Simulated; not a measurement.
C2H7AlOSi, SMILES C[Si]1(C)[O][AlH]1, energies of removing a hydrogen

Program: an electronic-structure code through its Python package.

Contents of `c2h7alosi.xyz`:
```text
12

C    -1.72340   -0.44770    0.25110
Si   -0.02470    0.18100   -0.03020
C     1.29760   -1.06760    0.24960
O     0.21010    0.83920   -1.63030
Al    0.44300    2.35780   -0.68130
H    -2.00940   -1.18610   -0.49380
H    -2.44550    0.44840    0.10480
H    -1.83420   -0.78480    1.26260
H     1.24500   -1.45670    1.33450
H     2.32180   -0.58070    0.16510
H     1.22150   -1.89550   -0.44830
H     1.37520    3.53770   -0.04980
```

The script, `c2h7alosi.py`:
```python
import dft as az


def total_energy(molecule, charge=0, unpaired=0):
    calc = molecule.calculation().basis(gaussian="def2-SVPD").functional("r2scan")
    if charge:
        calc = calc.charge(charge)
    if unpaired:
        calc = calc.spin("collinear", total=unpaired)
    return calc.run().report["free_energy_ev"]

def without(molecule, index):
    rest = az.Crystal.molecule()
    for i, site in enumerate(molecule.cartesian_sites):
        if i != index:
            rest = rest.atom(site.symbol, site.position_ang)
    return rest


def main() -> None:
    c2h7alosi = az.Crystal.molecule_from_extxyz("c2h7alosi.xyz")

    whole = total_energy(c2h7alosi, 0)
    hydrogen = total_energy(az.Crystal.molecule().atom("H", (0, 0, 0)), 0, 1)
    print(f"E(molecule) = {whole:.5f} eV, E(H) = {hydrogen:.5f} eV")
    for index in [10, 11]:
        radical = total_energy(without(c2h7alosi, index), 0, 1)
        print(f"H{index}: homolysis {96.485332 * (radical + hydrogen - whole):.1f} kJ/mol")
        anion = total_energy(without(c2h7alosi, index), -1)
        print(f"H{index}: loss of a proton {96.485332 * (anion - whole):.1f} kJ/mol")


if __name__ == "__main__":
    main()
```

```console
$ python c2h7alosi.py
E(molecule) = -18698.88688 eV, E(H) = -13.58417 eV
H10: homolysis 428.9 kJ/mol
H10: loss of a proton 1608.4 kJ/mol
H11: homolysis 221.9 kJ/mol
H11: loss of a proton 1418.9 kJ/mol
```

Total energies depend on the basis set; only differences at equal settings carry meaning. The geometry is a force-field or estimated start, not a minimum of this method, and the basis set is short of its limit. All parts are taken at fixed geometry, without zero-point energy. The expectation value of S² is noticeably off S(S+1) in at least one run, so that state is spin-contaminated. Hardware and time: 89 s on 1 thread of Arm Neoverse V2, with other jobs on the host, peak memory 0.37 GiB.

(Lines on the test bed's own set-up are left out of the output.)
